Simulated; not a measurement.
# Ra2NCl (Ba2NCl-type): the equilibrium volume, part 4 of 4

Aim: the volume at which the pressure of Ra2NCl (Ba2NCl-type) vanishes. The start comes from a prototype table, not from a measured structure.

DFT PBE, scalar-relativistic, plane waves, PAW. The steps go on from the part before.

### 8 Volume 31.069 Å³/atom, shape and atoms relaxed (PBE, 6×6×6 mesh)

The input, input.yaml:

```yaml
crystal:
  lattice:
    - [2.1245413693, 1.2266045315, 7.9480951552]
    - [-2.1245413693, 1.2266045315, 7.9480951552]
    - [0.0, -2.453209063, 7.9480951552]
  atoms:
    - { symbol: Ra, position: [0.2306690185, 0.2306690185, 0.2306690185] }
    - { symbol: Ra, position: [0.7693309815, 0.7693309815, 0.7693309815] }
    - { symbol: Cl, position: [0.0, 0.0, 0.0] }
    - { symbol: "N", position: [0.5, 0.5, 0.5] }
basis:
  ecutwfc: 600
  ecutrho_ratio: 5
kpoints:
  mp_grid: { grid: [6, 6, 6] }
hamiltonian:
  xc: pbe
scf:
  occupations: { method: gaussian, width: 0.05 }
output:
  forces: true
  stress: true
  eigenvalues: true
relax:
  f_tol: 0.04
  max_steps: 40
  cell: { stress_tol: 0.4, fix: [volume] }
```

Run with:

```bash
$ dft run input.yaml --threads 2 --pin off --max-ram 3072MiB --backend cpu --events-out ev --progress --plain --runs-dir out
```

Log (excerpt; [...] marks lines left out):

```text
Warning: RAYON_NUM_THREADS=2 ignored (pool sized by the plan → 2); use --threads N
[...]
Pseudopotentials: kind: paw
Pseudopotential: Ra, paw, valence charge 20, recommended cutoff 540 eV (normal), Ra.paw
Pseudopotential: Cl, paw, valence charge 7, recommended cutoff 420 eV (normal), Cl.paw
Pseudopotential: N, paw, valence charge 5, recommended cutoff 420 eV (normal), N.paw
Functional definition: PBE
[...]
Crystal: 4 atoms, lattice volume = 124.275 Å³
[...]
  cell:  # Å, volume = 124.2751 Å³
    - [2.123511569267245, 1.226009976143729, 7.9558059052877]
    - [-2.123511569267245, 1.226009976143729, 7.9558059052877]
    - [1.502256050247789e-34, -2.452019952287457, 7.9558059052877]
  atoms:
    - { symbol: Ra, position: [0.2311334093291692, 0.2311334093291692, 0.23113340932916918] }
    - { symbol: Ra, position: [0.7688665906708311, 0.7688665906708311, 0.768866590670831] }
    - { symbol: Cl, position: [3.637608429238699e-20, 3.637608429238699e-20, 3.637608429238701e-20] }
    - { symbol: N, position: [0.5, 0.5, 0.5] }
```

Run time: 17 s. Hardware: 2 threads of AMD EPYC 9R14 (Zen 4), shared host; peak memory 0.81 GiB.

Step by step:

| step | energy from step 1 (meV/atom) | largest force component (eV/Å) | pressure (GPa) | volume (Å³/atom) |
| --- | --- | --- | --- | --- |
| 1 | 0.0 | 0.113 | 0.11 | 31.069 |
| 2 | 4.4 | 0.417 | -0.34 | 31.069 |
| 3 | -0.3 | 0.005 | 0.02 | 31.069 |
| 4 | -0.3 | 0.005 | 0.02 | 31.069 |

Step 1 is the start. Step 2 was tried and not accepted. Step 4 repeats the geometry before it on a plane-wave basis chosen anew for the final cell, which leaves the energy as it was.

This gives: volume 31.069 Å³/atom, pressure 0.02 GPa, mesh gap 0.76 eV.

### 9 The same volume on a finer mesh, shape and atoms relaxed

The input, input.yaml:

```yaml
crystal:
  lattice:
    - [2.1235115693, 1.2260099761, 7.9558059053]
    - [-2.1235115693, 1.2260099761, 7.9558059053]
    - [0.0, -2.4520199523, 7.9558059053]
  atoms:
    - { symbol: Ra, position: [0.2311334093, 0.2311334093, 0.2311334093] }
    - { symbol: Ra, position: [0.7688665907, 0.7688665907, 0.7688665907] }
    - { symbol: Cl, position: [0.0, 0.0, 0.0] }
    - { symbol: "N", position: [0.5, 0.5, 0.5] }
basis:
  ecutwfc: 600
  ecutrho_ratio: 5
kpoints:
  mp_grid: { grid: [10, 10, 10] }
hamiltonian:
  xc: pbe
scf:
  occupations: { method: gaussian, width: 0.05 }
output:
  forces: true
  stress: true
  eigenvalues: true
relax:
  f_tol: 0.01
  max_steps: 40
  cell: { stress_tol: 0.1, fix: [volume] }
```

Run with:

```bash
$ dft run input.yaml --threads 2 --pin off --max-ram 3072MiB --backend cpu --events-out ev --progress --plain --runs-dir out
```

Log (excerpt; [...] marks lines left out):

```text
Warning: RAYON_NUM_THREADS=2 ignored (pool sized by the plan → 2); use --threads N
[...]
[... 5 set-up lines as earlier in the session ...]
[...]
Crystal: 4 atoms, lattice volume = 124.275 Å³
[...]
  cell:  # Å, volume = 124.2751 Å³
    - [2.1235115692746196, 1.22600997613132, 7.955805905302569]
    - [-2.1235115692746196, 1.22600997613132, 7.955805905302569]
    - [0.0, -2.4520199523126407, 7.955805905294864]
  atoms:
    - { symbol: Ra, position: [0.23113340929999998, 0.23113340929999998, 0.23113340929999998] }
    - { symbol: Ra, position: [0.7688665907, 0.7688665907, 0.7688665907] }
    - { symbol: Cl, position: [0.0, 0.0, 0.0] }
    - { symbol: N, position: [0.5, 0.5, 0.5] }
```

Wall time 31 s (2 threads of AMD EPYC 9R14 (Zen 4), shared host); peak memory 1.1 GiB.

Step by step:

| step | energy from step 1 (meV/atom) | largest force component (eV/Å) | pressure (GPa) | volume (Å³/atom) |
| --- | --- | --- | --- | --- |
| 1 | 0.0 | 0.005 | 0.02 | 31.069 |
| 2 | 0.0 | 0.005 | 0.02 | 31.069 |

Step 1 is the start. Step 2 repeats the geometry before it on a plane-wave basis chosen anew for the final cell, which leaves the energy as it was. The run keeps the 12 symmetry operations that it found, so it can't reach a distortion that breaks them.

Result: volume 31.069 Å³/atom, pressure 0.02 GPa, mesh gap 0.76 eV.

### 10 The way to zero pressure

| step | level | mesh | relaxed | volume (Å³/atom) | pressure (GPa) |
| --- | --- | --- | --- | --- | --- |
| 2 | PBE | 6×6×6 | nothing | 38.673 | -5.10 |
| 3 | PBE | 6×6×6 | shape, atoms | 38.673 | -4.70 |
| 4 | PBE | 6×6×6 | shape, atoms | 37.463 | -4.33 |
| 5 | PBE | 6×6×6 | shape, atoms | 35.589 | -3.52 |
| 6 | PBE | 6×6×6 | shape, atoms | 33.810 | -2.46 |
| 7 | PBE | 6×6×6 | shape, atoms | 32.119 | -1.08 |
| 8 | PBE | 6×6×6 | shape, atoms | 31.069 | 0.02 |
| 9 | PBE | 10×10×10 | shape, atoms | 31.069 | 0.02 |

The cell before and after:

| cell as typed | before | after | change |
| --- | --- | --- | --- |
| a (Å) | 8.893 | 8.325 | -6.4 % |
| b (Å) | 8.893 | 8.325 | -6.4 % |
| c (Å) | 8.893 | 8.325 | -6.4 % |
| α (°) | 29.89 | 29.56 | -0.33° |
| β (°) | 29.89 | 29.56 | -0.33° |
| γ (°) | 29.89 | 29.56 | -0.33° |
| volume (Å³/atom) | 38.673 | 31.069 | -19.7 % |
| shortest distance (Å) | 3.120 | 2.895 | -7.2 % |
| space group | R-3m | R-3m | same |

### 11 What came out

This closing draws on all 4 parts. Changes of volume or cell count from the first structure of part 1.

```
         quantity                                                                        value
           volume                                                               31.069 Å³/atom
         pressure                                                                     0.02 GPa
conventional cell  a = 4.247 Å, b = 4.247 Å, c = 23.867 Å, α = 90.00°, β = 90.00°, γ = 120.00°
  gap on the mesh                                                                      0.76 eV
```

**Reading.** Over the 8 runs shown the cell moved from 38.67 to 31.07 Å³/atom, a change of -19.7 %, where the pressure is zero within 0.02 GPa. Spin–orbit coupling is left out, though the cell holds Ra; in elements this heavy it can shift levels and gaps by tenths of an eV.

The gaps are Kohn-Sham values of a semilocal functional, not quasiparticle or optical gaps. Such gaps usually fall short of the measured ones.
